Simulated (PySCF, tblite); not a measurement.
# C₄H₉BrO₂Si: geometry, infrared bands and NMR shifts

Wanted: the infrared bands and NMR shifts of C₄H₉BrO₂Si (`CC(C)OC(=O)[SiH2]Br`), by calculation.

The runs use tblite 0.8.0 and PySCF 2.14.0, with density-fitted response routines of our own; the level of theory stands in each step. All values are computed, except where a source is named. Atoms count from 0, in the outputs and in this text.

## Step 1: The starting structure

17 atoms, charge 0, multiplicity 1; geometry from: force field or distance geometry start.

Bonds of the start (Å): C0–C1 1.52, C1–C2 1.51, C1–O3 1.45, O3–C4 1.37, C4–O5 1.23, C4–Si6 1.90, Si6–Br7 2.23, C0–H8 1.10, C0–H9 1.10, C0–H10 1.11, C1–H11 1.11, C2–H12 1.10, C2–H13 1.10, C2–H14 1.08, Si6–H15 1.51, Si6–H16 1.49.

## Step 2: Optimising the geometry with GFN2-xTB

Job settings and geometry (Å):

```
{"job": {"kind": "relax", "xc": "GFN2-xTB", "basis": "xTB"}, "charge": 0, "multiplicity": 1}
C     -1.824800     0.585600     1.245700
C     -1.054600    -0.196700     0.195700
C     -1.524600     0.127300    -1.198000
O      0.333800     0.183800     0.331200
C      1.253400    -0.729800    -0.098700
O      0.989500    -1.825800    -0.586400
Si     3.079200    -0.237900     0.027000
Br     3.492700     1.514900    -1.280000
H     -1.460100     0.357600     2.254000
H     -1.709300     1.665800     1.106200
H     -2.904000     0.350800     1.203000
H     -1.180300    -1.274000     0.413700
H     -1.380800     1.192200    -1.419600
H     -2.592900    -0.099900    -1.321600
H     -0.977200    -0.428700    -1.949200
H      3.439000     0.155400     1.434900
H      4.013900    -1.328500    -0.367900
```

The run is started by

```sh
> OMP_NUM_THREADS=1 python probes_run.py task.json out
```

One launch serves the whole session: the jobs run in the order shown.

Output:

```text
step      E/eV     max force
  0    -738.82815    1.865
  1    -738.92697    1.389
  2    -738.95523    1.024
  3    -738.96916    0.319
  4    -738.97740    0.231
  5    -738.98459    0.315
  6    -738.99392    0.383
  7    -739.00149    0.264
  8    -739.00663    0.157
  9    -739.00947    0.137
 10    -739.01159    0.128
 11    -739.01319    0.103
 12    -739.01458    0.094
 13    -739.01588    0.106
 14    -739.01712    0.102
 15    -739.01838    0.090
 16    -739.01968    0.080
 17    -739.02088    0.092
 18    -739.02190    0.106
 19    -739.02277    0.081
 20    -739.02362    0.066
 21    -739.02460    0.082
 22    -739.02580    0.090
 23    -739.02718    0.096
 24    -739.02866    0.116
 25    -739.03015    0.094
 26    -739.03154    0.095
 27    -739.03269    0.075
 28    -739.03357    0.067
 29    -739.03430    0.080
 30    -739.03498    0.074
 31    -739.03561    0.066
 32    -739.03617    0.054
 33    -739.03661    0.043
 34    -739.03697    0.046
 35    -739.03725    0.037
 36    -739.03746    0.034
 37    -739.03761    0.032
 38    -739.03772    0.035
 39    -739.03783    0.031
 40    -739.03795    0.030
 41    -739.03805    0.024
 42    -739.03814    0.026
 43    -739.03823    0.026
 44    -739.03834    0.032
 45    -739.03844    0.034
 46    -739.03854    0.022
 47    -739.03861    0.018
 48    -739.03868    0.020
 49    -739.03875    0.024
 50    -739.03878    0.014
 51    -739.03881    0.013
 52    -739.03883    0.014
 53    -739.03888    0.026
 54    -739.03894    0.033
 55    -739.03900    0.024
 56    -739.03905    0.019
 57    -739.03910    0.017
 58    -739.03916    0.026
 59    -739.03923    0.030
 60    -739.03930    0.025
 61    -739.03936    0.017
 62    -739.03942    0.026
 63    -739.03947    0.031
 64    -739.03951    0.021
 65    -739.03953    0.009
```

Step by step: (not every step is listed)

| step | energy from step 0 (eV) | largest force (eV/Å) |
| --- | --- | --- |
| 0 | 0.0000 | 1.8648 |
| 1 | -0.0988 | 1.3887 |
| 2 | -0.1271 | 1.0240 |
| 3 | -0.1410 | 0.3185 |
| 4 | -0.1492 | 0.2308 |
| 5 | -0.1564 | 0.3148 |
| 6 | -0.1658 | 0.3832 |
| 7 | -0.1733 | 0.2642 |
| 8 | -0.1785 | 0.1573 |
| 13 | -0.1877 | 0.1057 |
| 18 | -0.1937 | 0.1061 |
| 23 | -0.1990 | 0.0958 |
| 28 | -0.2054 | 0.0666 |
| 33 | -0.2085 | 0.0429 |
| 38 | -0.2096 | 0.0351 |
| 43 | -0.2101 | 0.0257 |
| 48 | -0.2105 | 0.0196 |
| 53 | -0.2107 | 0.0265 |
| 58 | -0.2110 | 0.0260 |
| 60 | -0.2111 | 0.0248 |
| 61 | -0.2112 | 0.0171 |
| 62 | -0.2113 | 0.0257 |
| 63 | -0.2113 | 0.0307 |
| 64 | -0.2114 | 0.0215 |
| 65 | -0.2114 | 0.0092 |

Close pairs (by a distance rule), those that changed most:

```csv
bond,before (Å),after (Å),change (Å)
Si6–H15,1.505,1.454,-0.051
O3–C4,1.366,1.327,-0.039
Si6–H16,1.490,1.452,-0.038
C4–O5,1.228,1.206,-0.023
C0–H10,1.105,1.086,-0.019
Si6–Br7,2.225,2.207,-0.018
C1–C2,1.506,1.524,+0.018
C4–Si6,1.895,1.912,+0.017
```

The next job starts from the end point, and lists it.

## Step 3: Harmonic vibrations with GFN2-xTB

Job settings and geometry (Å):

```
{"job": {"kind": "ir", "xc": "GFN2-xTB", "basis": "xTB"}, "charge": 0, "multiplicity": 1}
C     -1.714858     0.609969     1.254950
C     -1.033647    -0.216390     0.175783
C     -1.505524     0.153880    -1.224783
O      0.383235     0.037221     0.281504
C      1.236474    -0.888720    -0.136189
O      0.935448    -1.969788    -0.576623
Si     3.013113    -0.224133     0.102781
Br     3.198063     1.546194    -1.201628
H     -1.334517     0.340637     2.237370
H     -1.525084     1.666700     1.083826
H     -2.785984     0.431603     1.232020
H     -1.187973    -1.289545     0.348865
H     -1.279479     1.198206    -1.429996
H     -2.577397    -0.003601    -1.302040
H     -1.006896    -0.466615    -1.966177
H      3.176380     0.272653     1.459695
H      4.001647    -1.186239    -0.349267
```

Output:

```text
mode    cm-1     km/mol
  1      15.6      5.52
  2      37.1      1.93
  3      52.6      3.77
  4      99.0      5.34
  5     141.1      9.78
  6     179.7      0.13
  7     215.4      0.21
  8     236.4      3.01
  9     331.8      1.56
 10     364.3     11.95
 11     423.0     13.00
 12     456.5     22.64
 13     465.1     55.14
 14     488.6     52.60
 15     558.3     13.31
 16     599.9     18.20
 17     714.8    444.92
 18     739.0    237.01
 19     826.1     21.18
 20     861.6      6.50
 21     941.8      7.03
 22     948.6      3.35
 23     974.4      1.26
 24    1124.9    167.00
 25    1154.2     25.81
 26    1162.2    101.63
 27    1179.4      4.93
 28    1304.6      8.41
 29    1310.2      8.37
 30    1397.3     14.30
 31    1409.1      7.77
 32    1473.1      2.43
 33    1480.8      3.09
 34    1484.3      4.30
 35    1493.6      8.80
 36    1746.4    306.64
 37    2343.8    222.10
 38    2372.1    203.24
 39    2911.5     24.83
 40    3036.3      9.37
 41    3041.1     12.71
 42    3042.0     25.30
 43    3047.1     21.58
 44    3050.3      2.91
 45    3054.8     51.23
```

Which atoms move in the most intense modes:

```
cm⁻¹  km/mol                         atoms
 465    55.1  Si6 35 %, H16 20 %, H15 13 %
 715   444.9            H15 46 %, H16 37 %
 739   237.0            H16 49 %, H15 46 %
1125   167.0    C1 25 %, O3 15 %, H13 11 %
1162   101.6              C4 40 %, O3 31 %
1746   306.6              C4 61 %, O5 38 %
2344   222.1                      H15 96 %
2372   203.2                      H16 96 %
```

## Step 4: NMR shieldings: PBE0/pcSseg-1

Same as in step 3 but for these lines:

```diff
@@ -1,2 +1,2 @@
-{"job": {"kind": "ir", "xc": "GFN2-xTB", "basis": "xTB"}, "charge": 0, "multiplicity": 1}
+{"job": {"kind": "nmr", "xc": "PBE0", "basis": "pcSseg-1"}, "charge": 0, "multiplicity": 1}
 C     -1.714858     0.609969     1.254950
```

With the program's defaults for keys left out, this is: GIAO PBE0/pcSseg-1 NMR shielding, non-relativistic, gas phase.

Output:

```text
coarse grid: 67072 points
cycle   1  E = -3170.7452041641  dE = -1.966e-01  |g| = 1.112e+00  |ddm| = 3.707e+00
cycle   2  E = -3170.3800557983  dE =  3.651e-01  |g| = 1.672e+00  |ddm| = 1.623e+00
cycle   3  E = -3170.8704598247  dE = -4.904e-01  |g| = 4.561e-01  |ddm| = 1.315e+00
cycle   4  E = -3170.9028260783  dE = -3.237e-02  |g| = 1.807e-01  |ddm| = 3.635e-01
cycle   5  E = -3170.9082669635  dE = -5.441e-03  |g| = 4.048e-02  |ddm| = 1.215e-01
cycle   6  E = -3170.9085148921  dE = -2.479e-04  |g| = 8.958e-03  |ddm| = 2.783e-02
cycle   7  E = -3170.9085323641  dE = -1.747e-05  |g| = 1.702e-03  |ddm| = 7.296e-03
cycle   8  E = -3170.9085329266  dE = -5.625e-07  |g| = 3.648e-04  |ddm| = 1.414e-03
final grid: 140600 points
cycle   9  E = -3170.9085397375  dE = -8.522e-09  |g| = 5.479e-04  |ddm| = 1.252e-03
cycle  10  E = -3170.9085395749  dE =  1.626e-07  |g| = 1.087e-03  |ddm| = 1.017e-03
cycle  11  E = -3170.9085397905  dE = -2.155e-07  |g| = 1.323e-04  |ddm| = 6.992e-04
cycle  12  E = -3170.9085397936  dE = -3.123e-09  |g| = 9.679e-06  |ddm| = 9.555e-05
cycle  13  E = -3170.9085397936  dE = -1.910e-11  |g| = 4.741e-06  |ddm| = 8.641e-06
converged SCF energy = -3170.9085397936

GIAO shielding tensors (ppm)
atom      isotropic    diamagn.    paramagn.     s11        s22        s33       span
  0 C      163.122     247.696     -84.574    145.774    156.920    186.673     40.900
  1 C      117.427     245.212    -127.785     75.536    119.546    157.199     81.662
  2 C      163.589     249.556     -85.967    144.067    159.756    186.944     42.878
  3 O       63.688     405.257    -341.569   -124.308    136.449    178.924    303.232
  4 C        3.326     251.123    -247.797    -96.156     33.230     72.904    169.060
  5 O     -171.107     403.333    -574.439   -531.352   -268.716    286.748    818.100
  6 Si     387.300     877.372    -490.072    365.211    382.848    413.842     48.631
  7 Br    2792.282    3125.235    -332.953   2619.297   2868.416   2889.133    269.836
  8 H       30.256      30.391      -0.134     26.097     27.892     36.780     10.683
  9 H       30.219      30.829      -0.610     26.980     29.024     34.653      7.673
 10 H       30.605      29.443       1.162     26.312     28.176     37.327     11.015
 11 H       26.371      32.994      -6.623     23.314     26.901     28.900      5.586
 12 H       30.503      31.597      -1.094     27.434     29.233     34.841      7.407
 13 H       30.757      30.277       0.480     26.473     28.129     37.669     11.196
 14 H       29.841      31.690      -1.849     25.567     29.070     34.886      9.318
 15 H       26.432      27.674      -1.242     23.132     23.995     32.169      9.037
 16 H       26.596      26.286       0.310     22.139     24.628     33.021     10.882
```

Wall time 92 s (1 thread of Arm Neoverse N1, shared host); peak memory 1 GiB.

The references, computed at this level on geometries of the same kind, shield at (ppm): 1H TMS 31.72, 13C TMS 186.9, 29Si TMS 349.2, 17O H2O 336.1, 79Br HBr 2622. Their shielding less the atom's gives the shift. The references are single molecules in the gas phase, so shifts against H2O, NH3, PH3, H3PO4 or CFCl3 are not on the usual liquid scales and can be off by tens of ppm. Atoms listed in one row are averaged.

| atoms | environment | σ (ppm) | δ (ppm) | δ scaled to CDCl3 |
| --- | --- | --- | --- | --- |
| C4 | carbonyl carbon | 3.3 | 183.6 | 177.3 |
| C1 | sp3 CH bonded to O | 117.4 | 69.5 | 65.9 |
| C0, C2 | methyl carbon | 163.4 | 23.6 | 21.1 |
| H11 | hydrogen on an sp3 CH bonded to O | 26.37 | 5.35 | 5.15 |
| H15, H16 | hydrogen on a silicon bonded to C, Br | 26.51 | 5.20 | – |
| H8, H9, H10, H12, H13, H14 | hydrogen on a methyl carbon | 30.36 | 1.35 | 1.38 |
| O5 | ester carbonyl oxygen | -171.1 | 507.2 | – |
| O3 | ester alkoxy oxygen | 63.7 | 272.4 | – |
| Si6 | silicon bonded to C, Br, 2 H | 387.3 | -38.1 | – |
| Br7 | bromine bonded to Si | 2792 | -170 | – |

The scaled column applies a straight-line fit of computed shieldings to shifts measured in CDCl3, with any fitted terms for Cl, Br or S neighbours (root-mean-square error 0.16 ppm for H, 1.9 ppm for C).

Charges from the same density, by scheme (e):

```csv
atoms,Mulliken,IAO,Hirshfeld,ESP fit
"C0, C2",-0.22,-0.43,-0.12,-0.66
C1,-0.09,0.09,0.06,0.62
O3,-0.45,-0.34,-0.09,-0.52
C4,0.24,0.26,0.12,0.71
O5,-0.40,-0.44,-0.25,-0.53
Si6,0.76,0.70,0.33,0.07
Br7,-0.36,-0.25,-0.11,-0.13
```

Mayer bond orders: C0–C1 1.04, C1–C2 1.04, C1–O3 0.78, O3–C4 1.09, C4–O5 1.88, C4–Si6 0.81, Si6–Br7 0.96.

The fields below are evaluated on a grid from the run's orbitals.

Frontier orbitals at PBE0/pcSseg-1, with the share of their density that lies nearest to each atom:

| orbital | energy (eV) | lies on |
| --- | --- | --- |
| HOMO | -7.72 | O5 48 %; Br7 19 %; C4 11 % |
| LUMO | -1.11 | C4 28 %; O5 18 %; Si6 18 % |

ELF in a plane through or near 8 of the atoms.

Values, 10 rows by 14 columns:
```
0.00 0.00 0.00 0.00 0.00 0.00 0.00 0.00 0.00 0.00 0.00 0.00 0.00 0.00
0.00 0.00 0.00 0.00 0.00 0.00 0.00 0.00 0.02 0.01 0.00 0.00 0.00 0.00
0.00 0.00 0.02 0.95 0.99 0.23 0.00 0.05 0.96 0.49 0.02 0.00 0.00 0.00
0.00 0.00 0.06 0.99 1.00 0.17 0.35 0.03 0.78 0.52 0.94 0.08 0.00 0.00
0.00 0.00 0.20 0.25 0.12 0.21 0.84 0.57 0.88 0.68 0.99 0.17 0.00 0.00
0.00 0.05 0.86 0.53 0.09 0.84 0.77 0.63 0.74 0.07 0.01 0.00 0.00 0.00
0.00 0.00 0.19 0.18 0.09 0.17 0.09 0.16 0.37 0.98 0.98 0.00 0.00 0.00
0.00 0.00 0.00 0.00 0.00 0.00 0.00 0.99 0.98 0.70 0.85 0.00 0.00 0.00
0.00 0.00 0.00 0.00 0.00 0.00 0.00 0.33 0.42 0.01 0.00 0.00 0.00 0.00
0.00 0.00 0.00 0.00 0.00 0.00 0.00 0.00 0.00 0.00 0.00 0.00 0.00 0.00
```
The map spans 13.5 Å across and 9.5 Å up, centred on the molecule. Atoms in the plane (x, y in Å): C0 (1.8, 1.2), C2 (1.4, -1.3), O3 (-0.4, 0.3), Si6 (-3.0, 0.3), H10 (2.9, 1.1), H13 (2.5, -1.5), H14 (0.8, -2.1), H15 (-3.0, 1.7).

log10 of the density (e/Å³) in the same plane.

Ten even steps from ' ' (-4.0) to '@' (1.9):
```
                                                        
                                                        
            ........          ..::::....                
        ....::::::::..      ..--------::..              
        ::::======--::....::--==++++==--::::            
      ..::--++++++==--::::::--++****++==----..          
      ..--==++****++==========++**##****++==::..        
    ..::--==******++==++++**++++**@@####**==::..        
    ..::==++**##**++++++####******##****++==::..        
    ::--==++**@@%%******##@@##**##**++++==--::          
  ..::--++++************####****##**++==--::..          
    ::--==++++++++++++++++++++**##****++==--..          
    ..::--==================++**%%####**==--..          
    ....::----------------==++**######**==--..          
        ....::::::::::::::==++****++++++==::..          
            ............::--==++++====--::..            
                          ::--------::::..              
                          ....::::......                
                                                        
                                                        
```
The map spans 13.5 Å across and 9.5 Å up, centred on the molecule. Atoms in the plane (x, y in Å): C0 (1.8, 1.2), C2 (1.4, -1.3), O3 (-0.4, 0.3), Si6 (-3.0, 0.3), H10 (2.9, 1.1), H13 (2.5, -1.5), H14 (0.8, -2.1), H15 (-3.0, 1.7).

On the surface of density 0.002 e/bohr³ the electrostatic potential runs from -1.46 V near O5 to 1.38 V near H15.

## Step 5: Summary of results

```
                                                               quantity                  value
                              strongest single infrared mode (GFN2-xTB)   715 cm⁻¹, 445 km/mol
                                           zero-point energy (GFN2-xTB)          77.6 kcal/mol
13C shifts against TMS (PBE0/pcSseg-1, means over atoms taken as alike)  183.6, 69.5, 23.6 ppm
 1H shifts against TMS (PBE0/pcSseg-1, means over atoms taken as alike)   5.35, 5.20, 1.35 ppm
                                 17O shifts against H2O (PBE0/pcSseg-1)       507.2, 272.4 ppm
                                29Si shifts against TMS (PBE0/pcSseg-1)              -38.1 ppm
                                79Br shifts against HBr (PBE0/pcSseg-1)               -170 ppm
                                  surface potential, least and greatest     -1.46 V and 1.38 V
```

The optimisation took 65 steps and gained 0.211 eV; among the close pairs (by a distance rule), Si6–H15 changed most, from 1.505 to 1.454 Å. All 45 modes are real, so the xTB geometry is a minimum. The strongest single mode, at 715 cm⁻¹, moves mainly H15 and H16. GFN2-xTB is a fitted tight-binding method: band positions and strengths are rough. Its intensities can rank the bands wrongly. H11 (hydrogen on an sp3 CH bonded to O) lies farthest downfield among hydrogen, at 5.35 ppm; its carbon carries O, which withdraws density. At PBE0/pcSseg-1: Shielding is most anisotropic at O5 (span 818 ppm, paramagnetic term -574 ppm). At PBE0/pcSseg-1, counted by nearest atom on the grid, the HOMO lies on O5 48 %; Br7 19 %, the LUMO on C4 28 %; O5 18 %. Spin-orbit coupling is left out, which matters for shieldings and couplings at and beside the heavy atoms.
